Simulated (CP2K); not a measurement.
# C3H7B2F (SMILES BB(F)/C=C/C) at PM3

What is the energy difference between two shapes of C3H7B2F at PM3? 

The results are computed with CP2K 2026.2.

2 further runs of the same task are left out: 2 set aside as unsound or not needed.

### 1 The molecule

C3H7B2F: 13 atoms, total charge 0, spin state singlet. SMILES: `BB(F)/C=C/C`. Geometry: a rough force-field guess. This is one conformer, not always the lowest.

Bond lengths: B1–B2 1.666 Å, B2–F3 1.415 Å, B2–C4 1.547 Å, C4–C5 1.287 Å, C5–C6 1.519 Å, B1–H7 1.130 Å, B1–H8 1.197 Å, C4–H9 1.153 Å, C5–H10 1.093 Å, C6–H11 1.096 Å, C6–H12 1.112 Å, C6–H13 1.149 Å. Some angles: B1–B2–F3 117.1°, B1–B2–C4 125.1°, F3–B2–C4 117.8°, B2–C4–C5 126.8°, C4–C5–C6 123.6°, B2–B1–H7 122.1°, B2–B1–H8 115.0°, B2–C4–H9 116.2°, C5–C4–H9 116.9°, C4–C5–H10 118.9°.

### 2 Energy and forces at PM3

File mol.inp:

```
&global
 project mol
 run_type ENERGY_FORCE
 print_level MEDIUM
&end global
&force_eval
 method Quickstep
 &dft
  ! Quickstep
  &qs
   method PM3
   eps_default 1.0E-10
   &se
    &coulomb
     cutoff [angstrom] 50
     rc_range [angstrom] 0
    &end coulomb
    &exchange
     cutoff [angstrom] 50
     rc_range [angstrom] 0
    &end exchange
   &end se
  &end qs
  &poisson
   periodic NONE
   poisson_solver ANALYTIC
  &end poisson
  ! SCF settings
  &scf
   scf_guess ATOMIC
   eps_scf 1.0E-07
   max_scf 80
   &diagonalization
    algorithm STANDARD
   &end diagonalization
   &mixing
    method DIRECT_P_MIXING
    alpha 0.4
   &end mixing
  &end scf
  &print
   &moments
    periodic F
    reference COM
    max_moment 1
   &end moments
   &mo ON
    energies T
    occupation_numbers T
    ndigits 6
    &each
     qs_scf 0
    &end each
    add_last NUMERIC
   &end mo
   &hirshfeld OFF
   &end hirshfeld
  &end print
 &end dft
 ! structure
 &subsys
  ! vacuum box
  &cell
   abc 15.4 19.1 13.8
   periodic NONE
  &end cell
  &coord
   B     -0.255800    -2.901700    -0.347200
   B      0.546400    -1.460600    -0.110700
   F      1.954500    -1.520800     0.020300
   C     -0.125500    -0.069200    -0.035700
   C      0.462200     1.061100     0.150400
   C     -0.273100     2.387900     0.237900
   H      0.289200    -3.889200    -0.413100
   H     -1.440400    -2.805000    -0.485400
   H     -1.276300    -0.054500    -0.102800
   H      1.543600     1.074400     0.306000
   H      0.438000     3.199200     0.430300
   H     -0.981400     2.360500     1.094700
   H     -0.860900     2.583000    -0.729800
  &end coord
  &topology
   &center_coordinates
   &end center_coordinates
  &end topology
 &end subsys
 &print
  &forces ON
  &end forces
 &end print
&end force_eval
```

Started as:

```bash
$ OMP_NUM_THREADS=1 cp2k.psmp -i mol.inp -o mol.out
```

Output, cut to the lines that bear on the results:

```text
CP2K| version string:                                       CP2K version 2026.2
[...]
 GLOBAL| Method name                                                        CP2K
[...]
 GLOBAL| Run type                                                   ENERGY_FORCE
[...]
                             - Atoms:                                         13
[...]
                             - Spherical basis functions:                     31
[...]
 Number of electrons:                                                         32
[...]
     1 P_Mix/Diag. 0.40E+00    0.0     0.88812547       -29.7302915143 -2.97E+01
[...]
    23 DIIS/Diag.  0.10E-06    0.0     0.00000009       -37.4758152729 -4.97E-14
  *** SCF run converged in    23 steps ***
  Core-core repulsion energy [eV]:                           2255.06504351334024
  Core Hamiltonian energy [eV]:                             -1625.65085735396292
  Two-electron integral energy [eV]:                        -3298.36596177561796
  Electronic energy [eV]:                                   -3274.83383824177190
  Total energy [eV]:                                        -1019.76879472843200
  Atomic reference energy [eV]:                              1017.57496604181756
  Heat of formation [kcal/mol]:                               -50.59089537097250
[...]
 SE_DIPOLE| Moment [Debye]          1.28330092      -0.90918970      -0.09795745
 SE_DIPOLE| Derivative [a.u.]       0.00000000       0.00000000       0.00000000
 ENERGY| Total FORCE_EVAL ( QS ) energy [hartree]            -37.475815272905642
 FORCES| Atomic forces [hartree/bohr]
 FORCES|   Atom     x               y               z               |f|
 FORCES|      1 -2.11755948E-02  4.02346644E-02  1.15328495E-03   4.54814699E-02
 FORCES|      2  5.73355133E-02 -5.33084006E-03  4.28809419E-03   5.77422435E-02
 FORCES|      3 -5.54581654E-02  1.46987425E-03 -5.07772158E-03   5.57095315E-02
 FORCES|      4 -7.22787409E-02 -5.76152046E-02 -9.42591354E-03   9.29116572E-02
 FORCES|      5  2.23183593E-02  6.95570933E-02  1.24013252E-02   7.40951501E-02
 FORCES|      6 -3.44311346E-03 -2.02640359E-02 -1.34755878E-02   2.45779911E-02
 FORCES|      7  1.47945847E-02 -2.53783920E-02 -1.06935644E-03   2.93953404E-02
 FORCES|      8  7.69901201E-03 -2.63435870E-03  1.17219991E-03   8.22123374E-03
 FORCES|      9  3.00286472E-02 -4.53428427E-03 -1.24973728E-03   3.03947566E-02
 FORCES|     10  3.93049858E-03  4.43703932E-03 -1.68224414E-03   6.16166231E-03
 FORCES|     11 -3.38573910E-03  1.18014397E-03 -3.92384720E-03   5.31531240E-03
 FORCES|     12  3.93475394E-03  1.58840679E-03 -9.92924373E-03   1.07979260E-02
 FORCES|     13  1.56999848E-02 -2.71010663E-03  2.68187475E-02   3.11942208E-02
[...]
```

Wall time 0.97 s (1 thread of Intel Xeon Platinum 8488C (Sapphire Rapids), shared host); peak memory 0.19 GiB.

### 3 The distorted shape at the same level

File molecule.inp:

```
&GLOBAL
    PROJECT_NAME molecule
    RUN_TYPE ENERGY_FORCE
    PRINT_LEVEL MEDIUM
&END

&FORCE_EVAL
    METHOD Quickstep
    &DFT
        CHARGE 0
        MULTIPLICITY 1
        &QS
            METHOD PM3
            EPS_DEFAULT 1.0E-10
            &SE
                &COULOMB
                    CUTOFF [angstrom] 50
                    RC_RANGE [angstrom] 0
                &END
                &EXCHANGE
                    CUTOFF [angstrom] 50
                    RC_RANGE [angstrom] 0
                &END
            &END
        &END
        &POISSON
            PERIODIC NONE
            POISSON_SOLVER ANALYTIC
        &END
        &SCF
            SCF_GUESS ATOMIC
            EPS_SCF 1.0E-07
            MAX_SCF 80
            &DIAGONALIZATION
                ALGORITHM STANDARD
            &END
            &MIXING
                METHOD DIRECT_P_MIXING
                ALPHA 0.4
            &END
        &END
        # extra output
        &PRINT
            &MOMENTS
                PERIODIC F
                REFERENCE COM
                MAX_MOMENT 1
            &END
            &MO ON
                ENERGIES T
                OCCUPATION_NUMBERS T
                NDIGITS 6
                &EACH
                    QS_SCF 0
                &END
                ADD_LAST NUMERIC
            &END
            &HIRSHFELD OFF
            &END
        &END
    &END
    # atoms, cell and kinds
    &SUBSYS
        &CELL
            ABC [angstrom] 15.3 19.1 13.9
            PERIODIC NONE
        &END
        &COORD
            B     -0.182651    -2.910836    -0.295996
            B      0.486241    -1.445618    -0.133073
            F      1.934999    -1.559459     0.006680
            C     -0.089403    -0.077094    -0.018575
            C      0.514754     1.134061     0.114565
            C     -0.262255     2.403335     0.348603
            H      0.268619    -3.932403    -0.471983
            H     -1.396723    -2.751399    -0.481474
            H     -1.229343    -0.075555    -0.060182
            H      1.552677     1.103929     0.352263
            H      0.533113     3.213131     0.367928
            H     -1.017336     2.350206     1.130039
            H     -0.776947     2.572831    -0.761992
        &END
        &TOPOLOGY
            &CENTER_COORDINATES
            &END
        &END
    &END
    # extra output
    &PRINT
        &FORCES ON
        &END
    &END
&END
```

Started as:

```bash
$ OMP_NUM_THREADS=1 cp2k.psmp -i molecule.inp > molecule.out 2>&1
```

Output, cut to the lines that bear on the results:

```text
CP2K| version string:                                       CP2K version 2026.2
[...]
 GLOBAL| Method name                                                        CP2K
[...]
 GLOBAL| Run type                                                   ENERGY_FORCE
[...]
                             - Atoms:                                         13
[...]
                             - Spherical basis functions:                     31
[...]
 Number of electrons:                                                         32
[...]
     1 P_Mix/Diag. 0.40E+00    0.0     0.85656070       -29.7966646624 -2.98E+01
[...]
    26 DIIS/Diag.  0.73E-07    0.0     0.00000005       -37.4469575204 -7.82E-14
  *** SCF run converged in    26 steps ***
  Core-core repulsion energy [eV]:                           2248.13573650492708
  Core Hamiltonian energy [eV]:                             -1625.90352526822289
  Two-electron integral energy [eV]:                        -3282.43149316798053
  Electronic energy [eV]:                                   -3267.11927185221293
  Total energy [eV]:                                        -1018.98353534728608
  Atomic reference energy [eV]:                              1017.57496604181756
  Heat of formation [kcal/mol]:                               -32.48238241687471
[...]
 SE_DIPOLE| Moment [Debye]          1.57123454      -1.47547446      -0.22905268
 SE_DIPOLE| Derivative [a.u.]       0.00000000       0.00000000       0.00000000
 ENERGY| Total FORCE_EVAL ( QS ) energy [hartree]            -37.446957520382561
[...]
```

Run time: 1.1 s. Hardware: 1 thread of Intel Xeon Platinum 8488C (Sapphire Rapids), shared host; peak memory 0.18 GiB.

### 4 Summary of results

At PM3:

| quantity | value |
| --- | --- |
| first shape: total energy | -37.47582 Eh |
| first shape: dipole moment | 1.58 D |
| first shape: HOMO energy | -10.64 eV |
| first shape: heat of formation at this unrelaxed shape | -50.6 kcal/mol |
| first shape: largest force on an atom | 4.778 eV/Å |
| distorted shape: total energy | -37.44696 Eh |
| distorted shape: dipole moment | 2.17 D |
| distorted shape: HOMO energy | -10.31 eV |
| distorted shape: heat of formation at this unrelaxed shape | -32.5 kcal/mol |
| distorted shape: largest force on an atom | 5.833 eV/Å |
| energy change with the atoms displaced | 0.785 eV |

In words: With the atoms displaced the energy rises by 0.79 eV (18.1 kcal/mol). The first shape isn't relaxed at this level, so the change isn't measured from a minimum. The largest force (first shape) is 4.78 eV/Å: the shape isn't a stationary point for this species at this level.
